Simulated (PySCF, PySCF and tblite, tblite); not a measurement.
# C₆H₆O₂: telling isomers apart by computed NMR, part 2 of 3

PySCF and tblite. Atoms count from 0.

## (7) Shieldings, isomer B, conformer 1: B3LYP/pcSseg-1 in chloroform

Job settings and geometry (Å):

```
{"job": {"xc": "B3LYP", "basis": "pcSseg-1", "solvent": "chloroform", "kind": "nmr", "pop": false}, "charge": 0, "multiplicity": 1}
C     -2.135952     0.273975    -0.187325
C     -1.119682    -0.805408     0.090341
O     -1.427286    -1.956987     0.301080
C      0.280758    -0.364691     0.088364
C      0.821346     0.937017    -0.137237
C      2.167302     0.804308    -0.028684
O      2.501293    -0.471449     0.245173
C      1.370561    -1.169972     0.314911
H     -1.946917     0.714022    -1.164067
H     -2.054272     1.057073     0.563341
H     -3.136880    -0.148255    -0.165663
H      0.282664     1.836900    -0.348839
H      2.967126     1.512087    -0.120466
H      1.429261    -2.219092     0.526904
```

What it wrote:

```text
coarse grid: 12408 points
cycle   1  E = -382.4029033318  dE =  1.550e+00  |g| = 9.104e-01  |ddm| = 3.616e+00
cycle   2  E = -381.9760590996  dE =  4.268e-01  |g| = 1.734e+00  |ddm| = 3.255e+00
cycle   3  E = -382.5498683762  dE = -5.738e-01  |g| = 2.286e-01  |ddm| = 2.588e+00
cycle   4  E = -382.5602156542  dE = -1.035e-02  |g| = 8.323e-02  |ddm| = 2.518e-01
cycle   5  E = -382.5615980671  dE = -1.382e-03  |g| = 2.697e-02  |ddm| = 7.889e-02
cycle   6  E = -382.5617656631  dE = -1.676e-04  |g| = 6.791e-03  |ddm| = 2.476e-02
cycle   7  E = -382.5617741085  dE = -8.445e-06  |g| = 3.210e-03  |ddm| = 6.807e-03
cycle   8  E = -382.5617761142  dE = -2.006e-06  |g| = 7.113e-04  |ddm| = 2.901e-03
final grid: 121896 points
cycle   9  E = -382.6455043639  dE = -3.589e-05  |g| = 7.430e-03  |ddm| = 3.237e-02
cycle  10  E = -382.6454851347  dE =  1.923e-05  |g| = 1.249e-02  |ddm| = 1.522e-02
cycle  11  E = -382.6455153204  dE = -3.019e-05  |g| = 2.261e-03  |ddm| = 1.154e-02
cycle  12  E = -382.6455162875  dE = -9.671e-07  |g| = 2.504e-04  |ddm| = 2.037e-03
cycle  13  E = -382.6455162953  dE = -7.793e-09  |g| = 1.553e-04  |ddm| = 2.732e-04
cycle  14  E = -382.6455163000  dE = -4.630e-09  |g| = 3.441e-05  |ddm| = 1.297e-04
cycle  15  E = -382.6455163002  dE = -2.001e-10  |g| = 1.186e-05  |ddm| = 4.076e-05
converged SCF energy = -382.6455163002

GIAO shielding tensors (ppm)
atom      isotropic    diamagn.    paramagn.     s11        s22        s33       span
  0 C      150.013     252.847    -102.834    131.709    133.167    185.163     53.454
  1 C      -18.971     243.335    -262.306   -105.435    -48.621     97.141    202.576
  2 O     -260.251     401.816    -662.067   -773.951   -346.114    339.312   1113.263
  3 C       47.127     261.905    -214.778    -27.007     38.332    130.055    157.062
  4 C       63.300     250.498    -187.197    -24.427     59.045    155.283    179.710
  5 C       32.153     254.610    -222.457    -43.754     41.485     98.727    142.481
  6 O       27.368     398.804    -371.435   -117.297    -70.311    269.712    387.009
  7 C       27.680     252.571    -224.892    -46.062     23.309    105.792    151.854
  8 H       28.934      30.584      -1.650     25.425     29.429     31.948      6.523
  9 H       28.936      30.585      -1.649     25.429     29.423     31.954      6.525
 10 H       29.742      28.230       1.513     26.371     28.275     34.581      8.211
 11 H       24.785      33.155      -8.371     22.822     24.143     27.388      4.566
 12 H       24.228      30.105      -5.877     21.293     25.509     25.882      4.590
 13 H       23.523      32.022      -8.500     20.257     24.405     25.906      5.649
```

Wall time 21 s (1 thread of Arm Neoverse V1, shared host).

In short: HOMO -6.81 eV, LUMO -1.44 eV; dipole 3.92 D.

## (8) Shieldings, isomer B, conformer 2: B3LYP/pcSseg-1 in chloroform

Job settings and geometry (Å):

```
{"job": {"xc": "B3LYP", "basis": "pcSseg-1", "solvent": "chloroform", "kind": "nmr", "pop": false}, "charge": 0, "multiplicity": 1}
C     -2.161995     0.476016    -0.262863
C     -1.167582    -0.642961    -0.063127
O     -1.498664    -1.803931     0.005952
C      0.236966    -0.225995     0.042350
C      1.350665    -1.099160     0.235648
C      2.447087    -0.302897     0.274695
O      2.101007     0.990742     0.121237
C      0.775592     1.035474    -0.017877
H     -2.105206     1.173552     0.569473
H     -3.165912     0.064570    -0.324917
H     -1.932240     1.014503    -1.179308
H      1.300700    -2.163577     0.327734
H      3.489334    -0.518286     0.400699
H      0.329570     2.001478    -0.151862
```

What it wrote:

```text
coarse grid: 12408 points
cycle   1  E = -382.4024075138  dE =  1.546e+00  |g| = 9.096e-01  |ddm| = 3.622e+00
cycle   2  E = -381.9688160696  dE =  4.336e-01  |g| = 1.740e+00  |ddm| = 3.243e+00
cycle   3  E = -382.5500542750  dE = -5.812e-01  |g| = 2.285e-01  |ddm| = 2.579e+00
cycle   4  E = -382.5605276835  dE = -1.047e-02  |g| = 7.964e-02  |ddm| = 2.457e-01
cycle   5  E = -382.5617117983  dE = -1.184e-03  |g| = 2.529e-02  |ddm| = 6.817e-02
cycle   6  E = -382.5618449986  dE = -1.332e-04  |g| = 5.674e-03  |ddm| = 2.093e-02
cycle   7  E = -382.5618512442  dE = -6.246e-06  |g| = 1.414e-03  |ddm| = 4.374e-03
final grid: 121896 points
cycle   8  E = -382.6462907787  dE = -3.519e-05  |g| = 8.142e-03  |ddm| = 3.741e-02
cycle   9  E = -382.6462645066  dE =  2.627e-05  |g| = 1.432e-02  |ddm| = 1.828e-02
cycle  10  E = -382.6463037974  dE = -3.929e-05  |g| = 2.239e-03  |ddm| = 1.374e-02
cycle  11  E = -382.6463047498  dE = -9.523e-07  |g| = 2.543e-04  |ddm| = 1.983e-03
cycle  12  E = -382.6463047588  dE = -9.042e-09  |g| = 1.475e-04  |ddm| = 2.871e-04
cycle  13  E = -382.6463047629  dE = -4.096e-09  |g| = 3.093e-05  |ddm| = 1.163e-04
cycle  14  E = -382.6463047631  dE = -1.586e-10  |g| = 1.198e-05  |ddm| = 3.484e-05
converged SCF energy = -382.6463047631

GIAO shielding tensors (ppm)
atom      isotropic    diamagn.    paramagn.     s11        s22        s33       span
  0 C      151.355     253.282    -101.926    130.895    134.393    188.779     57.884
  1 C      -17.411     243.374    -260.785   -103.185    -48.788     99.741    202.926
  2 O     -276.131     402.378    -678.509   -820.403   -345.173    337.182   1157.584
  3 C       46.348     262.182    -215.834    -14.004     24.766    128.284    142.288
  4 C       64.696     248.982    -184.286    -28.586     61.543    161.132    189.718
  5 C       31.826     253.983    -222.157    -45.849     41.575     99.752    145.601
  6 O       25.735     398.867    -373.133   -118.923    -56.846    252.973    371.897
  7 C       26.174     253.931    -227.757    -47.150     21.227    104.446    151.596
  8 H       28.948      30.671      -1.723     25.403     29.389     32.053      6.651
  9 H       29.732      28.287       1.445     26.303     28.292     34.600      8.297
 10 H       28.948      30.651      -1.702     25.409     29.370     32.066      6.657
 11 H       24.623      32.600      -7.977     22.170     25.062     26.636      4.465
 12 H       24.189      29.505      -5.315     21.200     25.619     25.750      4.550
 13 H       23.634      32.877      -9.243     20.700     23.564     26.639      5.938
```

It took 20 s on 1 thread of Arm Neoverse V1, shared host.

In short: HOMO -6.87 eV, LUMO -1.47 eV; dipole 3.43 D.

## (9) Averages, isomer B: properties at B3LYP/pcSseg-1 in chloroform

Job settings and geometry (Å):

```
{"job": {"study": "conf", "smiles": "CC(=O)c1ccoc1", "search": {"seed": 9777, "n_embed": 60, "ff_keep": 14, "window": 2.5, "nmax": 6, "temps": [250, 298.15, 350], "t_ref": 298.15, "order": 0.002}, "level": {"nmr": {"xc": "B3LYP", "basis": "pcSseg-1", "solvent": "chloroform"}}, "kind": "conf"}, "charge": 0, "multiplicity": 1}
C     -2.161995     0.476016    -0.262863
C     -1.167582    -0.642961    -0.063127
O     -1.498664    -1.803931     0.005952
C      0.236966    -0.225995     0.042350
C      1.350665    -1.099160     0.235648
C      2.447087    -0.302897     0.274695
O      2.101007     0.990742     0.121237
C      0.775592     1.035474    -0.017877
H     -2.105206     1.173552     0.569473
H     -3.165912     0.064570    -0.324917
H     -1.932240     1.014503    -1.179308
H      1.300700    -2.163577     0.327734
H      3.489334    -0.518286     0.400699
H      0.329570     2.001478    -0.151862
```

What it wrote:

```text
conformer  sym    E(xTB)   E(DFT)   G(298.15 K)  weight  dipole/D
    1     Cs      0.000    0.476    0.553   0.2823    3.916
    2     Cs      0.730    0.000    0.000   0.7177    3.427

mean shielding (ppm) by class
class atoms           250 K   298.15 K      350 K
  0 C  0             151.02    150.977    150.941
  1 C  1              -17.8    -17.851    -17.893
  2 O  2           -272.167   -271.648   -271.222
  3 C  3             46.543     46.568     46.589
  4 C  4             64.348     64.302     64.265
  5 C  5             31.908     31.918     31.927
  6 O  6             26.143     26.196      26.24
  7 C  7              26.55     26.599      26.64
  8 H  8,9,10        29.208     29.208     29.208
  9 H  11            24.663     24.668     24.673
 10 H  12            24.199       24.2     24.201
 11 H  13            23.607     23.603       23.6
```

The search (ETKDG and KDG, MMFF94s, GFN2-xTB) embedded 60 structures, kept 2 distinct ones after the force field and 2 after xTB; 2 were carried on (window 2.5 kcal/mol at the search's own energies). Energies: B3LYP/pcSseg-1 in chloroform with D3(BJ).

Conformer by conformer (298 K):

```csv
no.,group,mirror pair,ΔE xTB,ΔE DFT,ΔG,weight (%),μ (D),O2–C1–C3–C4 (°),"A, B, C (GHz)"
1,Cs,no,0.00,0.48,0.55,28.2,3.92,-180,"4.96, 1.56, 1.20"
2,Cs,no,0.73,0.00,0.00,71.8,3.43,0,"4.95, 1.56, 1.20"
```

Energies in kcal/mol. ΔG holds xTB vibrations and rotation, symmetry numbers and mirror pairs.

Weights (%) by temperature:

```csv
no.,250 K,298 K,350 K
2,75.0,71.8,69.1
1,25.0,28.2,30.9
```

How the weights hang on the way they are made:

```csv
scheme,2,1,mean μ (D)
DFT free energy,72,28,3.56
"DFT energy, symmetry counted",69,31,3.58
DFT energy alone,69,31,3.58
"xTB energy, symmetry counted",23,77,3.81
xTB free energy,25,75,3.79
lowest conformer only,100,0,3.43
equal weights,50,50,3.67
```

Shifts against references run at the same level ($^{13}$C TMS 182.6, $^{1}$H TMS 31.81 ppm of shielding), by class of atoms, at 298 K:

```csv
atoms,environment,no. 2,no. 1,average
C1,ketone carbonyl carbon,200.0,201.5,200.4
C7,aromatic CH next to the ring oxygen,156.4,154.9,156.0
C5,aromatic CH next to the ring oxygen,150.7,150.4,150.6
C3,substituted aromatic carbon,136.2,135.4,136.0
C4,aromatic CH,117.9,119.3,118.3
C0,methyl carbon α to a carbonyl,31.2,32.5,31.6
H13,hydrogen on an aromatic CH next to the ring oxygen,8.18,8.29,8.21
H12,hydrogen on an aromatic CH next to the ring oxygen,7.62,7.59,7.61
H11,hydrogen on an aromatic CH,7.19,7.03,7.15
"H8, H9, H10",hydrogen on a methyl carbon α to a carbonyl,2.61,2.61,2.61
O2,ketone oxygen,-276.1 (σ),-260.3 (σ),-271.6 (σ)
O6,aromatic ring oxygen,25.7 (σ),27.4 (σ),26.2 (σ)
```

Effective distances for nuclear Overhauser effects, ⟨r⁻⁶⟩^(−1/6) over all pairs of two classes (Å): H11···H12 2.73; H8···H13 2.99; H8···H11 3.40.

## (10) Shieldings, isomer A, conformer 1: PW91/def2-SVP

Job settings and geometry (Å):

```
{"job": {"xc": "PW91", "basis": "def2-SVP", "kind": "nmr", "pop": false}, "charge": 0, "multiplicity": 1}
C      2.266786     0.492839    -0.217539
C      1.333796    -0.651222     0.097281
O      1.718700    -1.768771     0.349460
C     -0.093091    -0.317664     0.078402
C     -1.206758    -1.089470     0.312722
C     -2.322298    -0.238269     0.155890
C     -1.816153     0.990545    -0.162307
O     -0.478191     0.954304    -0.211538
H      2.117238     1.293708     0.505680
H      2.040104     0.885721    -1.207996
H      3.297777     0.148626    -0.181833
H     -1.208958    -2.136540     0.565268
H     -3.360858    -0.501889     0.264523
H     -2.288772     1.937609    -0.370179
```

What it wrote:

```text
coarse grid: 12408 points
cycle   1  E = -381.9661044573  dE =  1.287e+00  |g| = 9.698e-01  |ddm| = 4.479e+00
cycle   2  E = -379.0956326885  dE =  2.870e+00  |g| = 2.903e+00  |ddm| = 3.840e+00
cycle   3  E = -381.8347822017  dE = -2.739e+00  |g| = 1.076e+00  |ddm| = 3.753e+00
cycle   4  E = -382.1566561535  dE = -3.219e-01  |g| = 1.968e-01  |ddm| = 1.316e+00
cycle   5  E = -382.1443488096  dE =  1.231e-02  |g| = 2.803e-01  |ddm| = 4.932e-01
cycle   6  E = -382.1655777805  dE = -2.123e-02  |g| = 6.915e-02  |ddm| = 3.706e-01
cycle   7  E = -382.1667328350  dE = -1.155e-03  |g| = 2.066e-02  |ddm| = 7.912e-02
cycle   8  E = -382.1668058577  dE = -7.302e-05  |g| = 1.049e-02  |ddm| = 2.850e-02
cycle   9  E = -382.1668322885  dE = -2.643e-05  |g| = 3.155e-03  |ddm| = 1.561e-02
cycle  10  E = -382.1668345198  dE = -2.231e-06  |g| = 9.840e-04  |ddm| = 4.128e-03
final grid: 121896 points
cycle  11  E = -382.2617231338  dE = -1.354e-05  |g| = 1.549e-02  |ddm| = 5.149e-02
cycle  12  E = -382.2614198421  dE =  3.033e-04  |g| = 4.037e-02  |ddm| = 5.404e-02
cycle  13  E = -382.2617695434  dE = -3.497e-04  |g| = 5.301e-03  |ddm| = 4.727e-02
cycle  14  E = -382.2617759749  dE = -6.431e-06  |g| = 1.184e-03  |ddm| = 8.278e-03
cycle  15  E = -382.2617762344  dE = -2.595e-07  |g| = 3.655e-04  |ddm| = 1.372e-03
cycle  16  E = -382.2617762608  dE = -2.638e-08  |g| = 1.481e-04  |ddm| = 5.773e-04
cycle  17  E = -382.2617762667  dE = -5.918e-09  |g| = 2.900e-05  |ddm| = 1.831e-04
cycle  18  E = -382.2617762669  dE = -1.987e-10  |g| = 1.423e-05  |ddm| = 4.893e-05
converged SCF energy = -382.2617762669

GIAO shielding tensors (ppm)
atom      isotropic    diamagn.    paramagn.     s11        s22        s33       span
  0 C      163.736     253.617     -89.880    148.311    150.317    192.581     44.271
  1 C       14.272     252.497    -238.225    -62.176     -0.003    104.995    167.170
  2 O     -239.866     391.402    -631.267   -787.869   -290.103    358.376   1146.245
  3 C       40.654     260.132    -219.478    -20.028     42.494     99.496    119.524
  4 C       78.992     253.082    -174.089      7.246     56.165    173.566    166.320
  5 C       80.903     251.816    -170.913      5.872     70.575    166.260    160.388
  6 C       54.694     253.035    -198.341    -15.204     63.538    115.748    130.953
  7 O       49.511     397.695    -348.183    -99.388     -6.239    254.161    353.548
  8 H       29.102      31.551      -2.449     25.620     29.635     32.051      6.430
  9 H       29.094      31.561      -2.467     25.595     29.654     32.032      6.437
 10 H       30.044      27.867       2.177     27.143     28.452     34.538      7.395
 11 H       24.410      34.250      -9.840     21.984     24.718     26.528      4.544
 12 H       25.110      30.733      -5.623     23.369     25.446     26.516      3.147
 13 H       24.504      30.940      -6.436     21.631     25.761     26.119      4.487
```

Run time: 24 s. Hardware: 1 thread of Arm Neoverse V1, shared host.

In short: HOMO -5.57 eV, LUMO -2.31 eV; dipole 3.11 D.

## (11) Single-point energy, isomer A, conformer 1: r2SCAN/6-31+G*

The job, as its differences from that of step 10:

```diff
@@ -1,2 +1,2 @@
-{"job": {"xc": "PW91", "basis": "def2-SVP", "kind": "nmr", "pop": false}, "charge": 0, "multiplicity": 1}
+{"job": {"xc": "r2SCAN", "basis": "6-31+G*", "kind": "sp"}, "charge": 0, "multiplicity": 1}
 C      2.266786     0.492839    -0.217539
```

What it wrote:

```text
coarse grid: 56272 points
cycle   1  E = -382.3065658752  dE =  1.351e+00  |g| = 8.656e-01  |ddm| = 5.572e+00
cycle   2  E = -381.4995470554  dE =  8.070e-01  |g| = 2.057e+00  |ddm| = 1.896e+01
cycle   3  E = -382.4373362427  dE = -9.378e-01  |g| = 3.511e-01  |ddm| = 1.823e+01
cycle   4  E = -382.4642551995  dE = -2.692e-02  |g| = 1.242e-01  |ddm| = 8.265e-01
cycle   5  E = -382.4666232752  dE = -2.368e-03  |g| = 6.232e-02  |ddm| = 3.538e-01
cycle   6  E = -382.4674025210  dE = -7.792e-04  |g| = 1.628e-02  |ddm| = 1.821e-01
cycle   7  E = -382.4674615572  dE = -5.904e-05  |g| = 6.590e-03  |ddm| = 3.817e-02
cycle   8  E = -382.4674733487  dE = -1.179e-05  |g| = 1.148e-03  |ddm| = 1.643e-02
cycle   9  E = -382.4674735043  dE = -1.556e-07  |g| = 8.108e-04  |ddm| = 2.749e-03
final grid: 121896 points
cycle  10  E = -382.4694199952  dE =  4.403e-07  |g| = 3.263e-03  |ddm| = 2.324e-02
cycle  11  E = -382.4694054048  dE =  1.459e-05  |g| = 8.265e-03  |ddm| = 2.390e-02
cycle  12  E = -382.4694224776  dE = -1.707e-05  |g| = 4.603e-04  |ddm| = 1.733e-02
cycle  13  E = -382.4694225262  dE = -4.863e-08  |g| = 1.596e-04  |ddm| = 9.877e-04
cycle  14  E = -382.4694225314  dE = -5.178e-09  |g| = 5.077e-05  |ddm| = 3.705e-04
cycle  15  E = -382.4694225320  dE = -5.442e-10  |g| = 1.277e-05  |ddm| = 8.912e-05
converged SCF energy = -382.4694225320
```

Wall time 29 s (1 thread of Arm Neoverse V1, shared host).

Key values: HOMO -6.08 eV, LUMO -2.32 eV; dipole 3.53 D.

## (12) Shieldings, isomer A, conformer 2: PW91/def2-SVP

Job settings and geometry (Å):

```
{"job": {"xc": "PW91", "basis": "def2-SVP", "kind": "nmr", "pop": false}, "charge": 0, "multiplicity": 1}
C     -2.282868     0.145726    -0.134439
C     -1.212352    -0.911156     0.048834
O     -1.478699    -2.078995     0.178329
C      0.163555    -0.390547     0.054381
C      0.675514     0.882202    -0.075006
C      2.078984     0.761214     0.010246
C      2.327680    -0.572470     0.185240
O      1.189373    -1.264496     0.212404
H     -3.261253    -0.330041    -0.124766
H     -2.138802     0.661717    -1.082838
H     -2.226291     0.877388     0.670494
H      0.116191     1.792258    -0.213987
H      2.803571     1.555579    -0.050116
H      3.244720    -1.128851     0.299056
```

What it wrote:

```text
coarse grid: 12408 points
cycle   1  E = -381.9595126237  dE =  1.296e+00  |g| = 9.796e-01  |ddm| = 4.494e+00
cycle   2  E = -379.1651765753  dE =  2.794e+00  |g| = 2.885e+00  |ddm| = 3.877e+00
cycle   3  E = -381.8518784804  dE = -2.687e+00  |g| = 1.039e+00  |ddm| = 3.768e+00
cycle   4  E = -382.1545357419  dE = -3.027e-01  |g| = 1.927e-01  |ddm| = 1.230e+00
cycle   5  E = -382.1414014578  dE =  1.313e-02  |g| = 2.816e-01  |ddm| = 5.010e-01
cycle   6  E = -382.1629534068  dE = -2.155e-02  |g| = 7.012e-02  |ddm| = 3.691e-01
cycle   7  E = -382.1641092958  dE = -1.156e-03  |g| = 2.112e-02  |ddm| = 7.781e-02
cycle   8  E = -382.1641842745  dE = -7.498e-05  |g| = 1.113e-02  |ddm| = 2.803e-02
cycle   9  E = -382.1642137596  dE = -2.949e-05  |g| = 3.212e-03  |ddm| = 1.582e-02
cycle  10  E = -382.1642160936  dE = -2.334e-06  |g| = 1.047e-03  |ddm| = 4.223e-03
final grid: 121896 points
cycle  11  E = -382.2584914164  dE = -1.059e-05  |g| = 1.624e-02  |ddm| = 5.107e-02
cycle  12  E = -382.2581163513  dE =  3.751e-04  |g| = 4.465e-02  |ddm| = 5.874e-02
cycle  13  E = -382.2585415917  dE = -4.252e-04  |g| = 5.583e-03  |ddm| = 5.207e-02
cycle  14  E = -382.2585491521  dE = -7.560e-06  |g| = 9.617e-04  |ddm| = 8.407e-03
cycle  15  E = -382.2585493151  dE = -1.630e-07  |g| = 3.618e-04  |ddm| = 1.036e-03
cycle  16  E = -382.2585493399  dE = -2.486e-08  |g| = 1.356e-04  |ddm| = 5.718e-04
cycle  17  E = -382.2585493445  dE = -4.603e-09  |g| = 2.901e-05  |ddm| = 1.627e-04
cycle  18  E = -382.2585493447  dE = -2.043e-10  |g| = 1.175e-05  |ddm| = 4.594e-05
converged SCF energy = -382.2585493447

GIAO shielding tensors (ppm)
atom      isotropic    diamagn.    paramagn.     s11        s22        s33       span
  0 C      164.424     254.454     -90.030    144.743    153.419    195.110     50.367
  1 C       16.331     251.505    -235.174    -61.697      7.060    103.632    165.329
  2 O     -253.532     389.296    -642.827   -838.646   -296.703    374.753   1213.399
  3 C       42.680     262.166    -219.485     -7.094     33.603    101.532    108.626
  4 C       76.638     256.003    -179.366      7.917     54.304    167.692    159.775
  5 C       82.201     251.283    -169.082      8.146     72.650    165.809    157.663
  6 C       53.198     252.865    -199.667    -19.813     61.579    117.828    137.642
  7 O       44.930     395.028    -350.098   -118.878    -14.826    268.494    387.372
  8 H       30.055      28.216       1.839     27.185     28.460     34.521      7.335
  9 H       29.123      32.243      -3.120     25.721     29.749     31.899      6.178
 10 H       29.121      32.255      -3.134     25.714     29.754     31.895      6.181
 11 H       24.686      35.751     -11.065     22.700     23.811     27.548      4.848
 12 H       25.203      31.172      -5.970     23.465     25.632     26.511      3.047
 13 H       24.357      30.039      -5.683     21.572     25.309     26.189      4.617
```

Run time: 24 s. Hardware: 1 thread of Arm Neoverse V1, shared host.

Key values: HOMO -5.54 eV, LUMO -2.29 eV; dipole 3.56 D.

## (13) Single-point energy, isomer A, conformer 2: r2SCAN/6-31+G*

The job, as its differences from that of step 12:

```diff
@@ -1,2 +1,2 @@
-{"job": {"xc": "PW91", "basis": "def2-SVP", "kind": "nmr", "pop": false}, "charge": 0, "multiplicity": 1}
+{"job": {"xc": "r2SCAN", "basis": "6-31+G*", "kind": "sp"}, "charge": 0, "multiplicity": 1}
 C     -2.282868     0.145726    -0.134439
```

What it wrote:

```text
coarse grid: 56272 points
cycle   1  E = -382.3016048806  dE =  1.360e+00  |g| = 8.710e-01  |ddm| = 5.980e+00
cycle   2  E = -381.4981171672  dE =  8.035e-01  |g| = 2.072e+00  |ddm| = 3.039e+01
cycle   3  E = -382.4366310816  dE = -9.385e-01  |g| = 3.309e-01  |ddm| = 2.914e+01
cycle   4  E = -382.4610147863  dE = -2.438e-02  |g| = 1.189e-01  |ddm| = 7.859e-01
cycle   5  E = -382.4635754219  dE = -2.561e-03  |g| = 6.210e-02  |ddm| = 5.102e-01
cycle   6  E = -382.4645913989  dE = -1.016e-03  |g| = 1.979e-02  |ddm| = 1.724e-01
cycle   7  E = -382.4646719882  dE = -8.059e-05  |g| = 6.373e-03  |ddm| = 4.008e-02
cycle   8  E = -382.4646802573  dE = -8.269e-06  |g| = 7.216e-04  |ddm| = 2.372e-02
final grid: 121896 points
cycle   9  E = -382.4667407510  dE = -2.895e-07  |g| = 3.012e-03  |ddm| = 3.986e-02
cycle  10  E = -382.4667303648  dE =  1.039e-05  |g| = 7.603e-03  |ddm| = 3.249e-02
cycle  11  E = -382.4667424500  dE = -1.209e-05  |g| = 7.165e-04  |ddm| = 2.384e-02
cycle  12  E = -382.4667425803  dE = -1.304e-07  |g| = 1.273e-04  |ddm| = 1.612e-03
cycle  13  E = -382.4667425839  dE = -3.585e-09  |g| = 3.490e-05  |ddm| = 3.180e-04
cycle  14  E = -382.4667425842  dE = -3.154e-10  |g| = 1.206e-05  |ddm| = 1.096e-04
converged SCF energy = -382.4667425842
```

Run time: 27 s. Hardware: 1 thread of Arm Neoverse V1, shared host.

In short: HOMO -6.05 eV, LUMO -2.32 eV; dipole 4.17 D.

(Continued in part 3 of 3.)
